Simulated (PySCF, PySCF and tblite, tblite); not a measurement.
**C4H6F2SSe: a path driven as ring inversion, and NMR exchange**

How fast is ring inversion in C4H6F2SSe (`FC(F)[C@@H]1CSC[Se]1`), and when do the exchanging lines merge?

Computed with tblite 0.8.0 (tight binding) and PySCF 2.14.0 (DFT, with response routines of our own); each step states its level. Atoms count from 0 throughout.

## 1. The starting structure

14 atoms, charge 0, multiplicity 1; geometry from: force field or distance geometry start.

Bonds of the start (Å): C1–C3 1.54, C1–F2 1.36, C1–H8 1.12, C3–C4 1.52, C3–H9 1.10, C3–Se7 1.97, C4–H10 1.12, C4–H11 1.11, C4–S5 1.81, C6–H12 1.10, C6–H13 1.11, C6–Se7 1.95, F0–C1 1.38, S5–C6 1.82.

## 2. GFN2-xTB relaxation, start minimum

What the job is given:

```
{"job": {"xc": "GFN2-xTB", "basis": "xTB", "kind": "relax"}, "charge": 0, "multiplicity": 1}
F     -2.412000     0.283600     1.481400
C     -1.787800    -0.182300     0.339700
F     -2.652900    -0.112300    -0.712800
C     -0.531700     0.660900     0.058600
C      0.221600     0.164500    -1.163500
S      1.186700    -1.311300    -0.753800
C      1.989000    -0.455700     0.634200
Se     0.675400     0.598000     1.612700
H     -1.503200    -1.253600     0.514800
H     -0.846500     1.707300    -0.087900
H     -0.476200    -0.068700    -2.005700
H      0.912500     0.958200    -1.518800
H      2.775700     0.216700     0.261700
H      2.448900    -1.205800     1.317200
```

On the command line:

```bash
$ OMP_NUM_THREADS=1 python ens_run.py task.json out
```

The driver reads the study from task.json and runs its stages one after another.

The program printed:

```text
step      E/eV     max force
  0    -748.26635    1.142
  1    -748.33965    0.622
  2    -748.36299    0.274
  3    -748.36799    0.155
  4    -748.37152    0.115
  5    -748.37301    0.087
  6    -748.37440    0.072
  7    -748.37509    0.081
  8    -748.37562    0.054
  9    -748.37587    0.032
 10    -748.37600    0.024
 11    -748.37608    0.029
 12    -748.37615    0.021
 13    -748.37621    0.021
 14    -748.37627    0.020
 15    -748.37633    0.025
 16    -748.37639    0.020
 17    -748.37643    0.020
 18    -748.37647    0.018
 19    -748.37650    0.021
 20    -748.37655    0.024
 21    -748.37659    0.022
 22    -748.37662    0.017
 23    -748.37663    0.010
 24    -748.37665    0.011
 25    -748.37666    0.012
 26    -748.37667    0.013
 27    -748.37668    0.012
 28    -748.37670    0.012
 29    -748.37673    0.016
 30    -748.37676    0.018
 31    -748.37679    0.015
 32    -748.37681    0.013
 33    -748.37683    0.011
 34    -748.37684    0.013
 35    -748.37686    0.012
 36    -748.37687    0.010
 37    -748.37687    0.007
 38    -748.37688    0.006
 39    -748.37688    0.006
 40    -748.37688    0.005
 41    -748.37689    0.004
 42    -748.37689    0.005
 43    -748.37689    0.007
 44    -748.37690    0.005
 45    -748.37690    0.005
 46    -748.37690    0.006
 47    -748.37690    0.006
 48    -748.37691    0.004
 49    -748.37691    0.004
 50    -748.37691    0.005
 51    -748.37691    0.005
 52    -748.37691    0.004
 53    -748.37692    0.002
```

Relaxing gained 0.111 eV and moved the atoms by 0.04 Å on average (rms).

## 3. Relaxed scan, ring torsion 1 driven

What the job is given:

```
{"job": {"xc": "GFN2-xTB", "basis": "xTB", "coordinate": [["t", [3, 4, 5, 6], 1.0]], "kind": "drive"}, "charge": 0, "multiplicity": 1}
F     -2.368191     0.253759     1.458044
C     -1.753893    -0.185270     0.336451
F     -2.664362    -0.084542    -0.663701
C     -0.537959     0.676814     0.041219
C      0.222330     0.181898    -1.176026
S      1.167789    -1.301964    -0.718520
C      1.998738    -0.461141     0.638150
Se     0.644519     0.598442     1.641455
H     -1.509683    -1.249750     0.469665
H     -0.868663     1.711885    -0.089607
H     -0.459197    -0.093017    -1.980515
H      0.923858     0.937524    -1.531935
H      2.762150     0.213365     0.249736
H      2.441887    -1.198477     1.303420
```

The program printed:

```text
point  coordinate     E/eV
  0    -42.200     -748.32226
  1    -28.600     -748.21000
  2    -14.400     -748.11065
  3     -0.200     -748.23667
  4     13.700     -748.22700
  5     27.700     -748.23811
  6     41.800     -748.28272
  7     55.100     -748.32871
```

The highest point is number 2, 4.9 kcal/mol above the first.

## 4. Nudged elastic band, leg 1

The job, as its differences from that of step 3:

```diff
@@ -1,2 +1,2 @@
-{"job": {"xc": "GFN2-xTB", "basis": "xTB", "coordinate": [["t", [3, 4, 5, 6], 1.0]], "kind": "drive"}, "charge": 0, "multiplicity": 1}
+{"job": {"xc": "GFN2-xTB", "basis": "xTB", "kind": "neb"}, "charge": 0, "multiplicity": 1}
 F     -2.368191     0.253759     1.458044
```

The program printed:

```text
image   E - E0 / eV
  0       0.0000
  1       0.3065
  2       0.1175
  3       0.0022
  4       0.1236
  5       0.1173
  6       0.0462
```

The highest point is number 1, 7.1 kcal/mol above the first.

## 5. Saddle search, leg 1

What the job is given:

```
{"job": {"xc": "GFN2-xTB", "basis": "xTB", "kind": "saddle"}, "charge": 0, "multiplicity": 1}
F     -2.363276     0.389027     1.458074
C     -1.793909    -0.119035     0.341130
F     -2.691935     0.061808    -0.659271
C     -0.505944     0.632448     0.033634
C      0.145101     0.132140    -1.246237
S      1.807185    -0.627886    -1.061919
C      2.114724    -0.452677     0.721214
Se     0.669286     0.522833     1.637134
H     -1.664746    -1.201664     0.486125
H     -0.771823     1.691765    -0.058947
H     -0.477751    -0.634388    -1.710222
H      0.275527     0.950277    -1.953495
H      3.043280     0.103027     0.853866
H      2.214281    -1.447675     1.158915
```

The program printed:

```text
step      E/eV     max force
  0    -748.07046   0.0367
  1    -748.06671   0.0646
  2    -748.06642   0.0712
  3    -748.06792   0.0360
  4    -748.07280   0.0687
  5    -748.09205   0.1688
  6    -748.07905   0.0823
  7    -748.08735   0.1025
  8    -748.09743   0.1191
  9    -748.10872   0.1337
 10    -748.12262   0.1431
 11    -748.13419   0.1516
 12    -748.14727   0.1602
 13    -748.16037   0.1600
 14    -748.15840   0.1637
 15    -748.14942   0.1464
 16    -748.14795   0.1344
 17    -748.14921   0.1369
 18    -748.15393   0.1651
 19    -748.16073   0.2354
 20    -748.16219   0.3925
 21    -748.16881   0.1037
 22    -748.17795   0.0836
 23    -748.19183   0.0943
 24    -748.20742   0.1087
 25    -748.22055   0.2028
 26    -748.21431   0.0574
 27    -748.22246   0.0553
 28    -748.23222   0.0824
 29    -748.23814   0.1179
 30    -748.24039   0.1104
 31    -748.24179   0.0389
 32    -748.24099   0.0763
 33    -748.24142   0.0205
 34    -748.24079   0.0573
 35    -748.24117   0.0090
 36    -748.24095   0.0103
 37    -748.24091   0.0121
 38    -748.24092   0.0010
lowest wavenumbers (cm-1): -46.8 54.8 118.1 151.0 238.6 276.6
```

Point group C1; 1 imaginary mode, 47i cm⁻¹, carried by C4, S5, F0, H11. It was not shown to link both ends.

The saddle lies 3.9 kcal/mol below the top of the band, so the search moved to another arrangement of the atoms than the band's.

## 6. Saddle search, leg 1

What the job is given:

```
{"job": {"xc": "GFN2-xTB", "basis": "xTB", "kind": "saddle"}, "charge": 0, "multiplicity": 1}
F     -2.339924     0.365833     1.465788
C     -1.772194    -0.129943     0.342266
F     -2.692068     0.013018    -0.642593
C     -0.506796     0.654238     0.020659
C      0.148248     0.148208    -1.254343
S      1.678476    -0.837185    -1.009488
C      2.083739    -0.464985     0.723417
Se     0.644894     0.520746     1.638565
H     -1.596330    -1.205827     0.492542
H     -0.785219     1.708840    -0.072781
H     -0.533999    -0.500263    -1.804392
H      0.425622     0.986788    -1.894898
H      2.986083     0.147765     0.752337
H      2.259468    -1.407234     1.242922
```

The program printed:

```text
step      E/eV     max force
  0    -748.11065   0.3299
  1    -748.10873   0.1472
  2    -748.10936   0.2385
  3    -748.11852   0.2580
  4    -748.13436   0.2753
  5    -748.14711   0.3776
  6    -748.16927   0.2434
  7    -748.18946   0.2128
  8    -748.20448   0.1490
  9    -748.21605   0.2638
 10    -748.21002   0.0843
 11    -748.21778   0.0572
 12    -748.22520   0.0872
 13    -748.22775   0.1691
 14    -748.22742   0.0291
 15    -748.22856   0.0580
 16    -748.22811   0.0118
 17    -748.22862   0.0145
 18    -748.22882   0.0199
 19    -748.22884   0.0014
lowest wavenumbers (cm-1): -48.0 63.4 133.9 157.1 232.6 294.8
```

Point group C1; 1 imaginary mode, 48i cm⁻¹, carried by S5, C4, F0, H10. Steps downhill from it reached both ends.

The saddle lies 3.7 kcal/mol below the top of the band, so the search moved to another arrangement of the atoms than the band's.

## 7. Shieldings, start: PBE0/pcSseg-1

What the job is given:

```
{"job": {"kind": "nmr", "xc": "PBE0", "basis": "pcSseg-1", "pop": false}, "charge": 0, "multiplicity": 1}
F     -2.368191     0.253759     1.458044
C     -1.753893    -0.185270     0.336451
F     -2.664362    -0.084542    -0.663701
C     -0.537959     0.676814     0.041219
C      0.222330     0.181898    -1.176026
S      1.167789    -1.301964    -0.718520
C      1.998738    -0.461141     0.638150
Se     0.644519     0.598442     1.641455
H     -1.509683    -1.249750     0.469665
H     -0.868663     1.711885    -0.089607
H     -0.459197    -0.093017    -1.980515
H      0.923858     0.937524    -1.531935
H      2.762150     0.213365     0.249736
H      2.441887    -1.198477     1.303420
```

The program printed:

```text
coarse grid: 59800 points
cycle   1  E = -3154.2840349285  dE =  5.333e-02  |g| = 9.174e-01  |ddm| = 3.643e+00
cycle   2  E = -3154.2262631757  dE =  5.777e-02  |g| = 1.004e+00  |ddm| = 9.551e-01
cycle   3  E = -3154.3597498923  dE = -1.335e-01  |g| = 1.917e-01  |ddm| = 6.557e-01
cycle   4  E = -3154.3648929372  dE = -5.143e-03  |g| = 4.866e-02  |ddm| = 1.394e-01
cycle   5  E = -3154.3652038513  dE = -3.109e-04  |g| = 1.544e-02  |ddm| = 5.374e-02
cycle   6  E = -3154.3652687065  dE = -6.486e-05  |g| = 2.783e-03  |ddm| = 1.966e-02
cycle   7  E = -3154.3652703872  dE = -1.681e-06  |g| = 9.131e-04  |ddm| = 3.822e-03
final grid: 125096 points
cycle   8  E = -3154.3653064745  dE =  1.082e-07  |g| = 1.275e-03  |ddm| = 2.871e-03
cycle   9  E = -3154.3653060334  dE =  4.411e-07  |g| = 1.902e-03  |ddm| = 3.045e-03
cycle  10  E = -3154.3653068432  dE = -8.098e-07  |g| = 1.250e-04  |ddm| = 1.757e-03
cycle  11  E = -3154.3653068474  dE = -4.163e-09  |g| = 2.281e-05  |ddm| = 1.548e-04
cycle  12  E = -3154.3653068475  dE = -1.037e-10  |g| = 5.233e-06  |ddm| = 2.352e-05
converged SCF energy = -3154.3653068475

GIAO shielding tensors (ppm)
atom      isotropic    diamagn.    paramagn.     s11        s22        s33       span
  0 F      322.992     470.715    -147.724    212.985    351.450    404.540    191.556
  1 C       63.769     242.366    -178.598     44.975     69.427     76.904     31.928
  2 F      307.050     471.383    -164.333    233.891    323.905    363.352    129.461
  3 C      123.708     248.299    -124.591     80.023    141.012    150.087     70.064
  4 C      141.206     248.654    -107.449    106.333    156.134    161.150     54.816
  5 S      445.088    1054.595    -609.507    247.882    414.268    673.114    425.232
  6 C      141.972     250.135    -108.163     94.416    159.828    171.672     77.256
  7 Se    1306.114    2997.039   -1690.925    875.331   1121.070   1921.941   1046.611
  8 H       25.631      27.481      -1.851     23.040     26.276     27.575      4.535
  9 H       27.711      29.851      -2.140     23.381     25.614     34.138     10.756
 10 H       28.281      29.194      -0.912     22.187     26.740     35.916     13.729
 11 H       28.818      29.707      -0.889     22.188     26.651     37.616     15.428
 12 H       27.601      29.179      -1.578     19.180     26.209     37.412     18.232
 13 H       27.935      28.944      -1.010     21.543     25.487     36.775     15.232
```

Wall time 31 s (1 thread of Arm Neoverse V1, shared host); peak memory 0.83 GiB.

In short: HOMO -6.69 eV, LUMO -0.71 eV; dipole 2.39 D.

(Continued in part 2 of 2.)
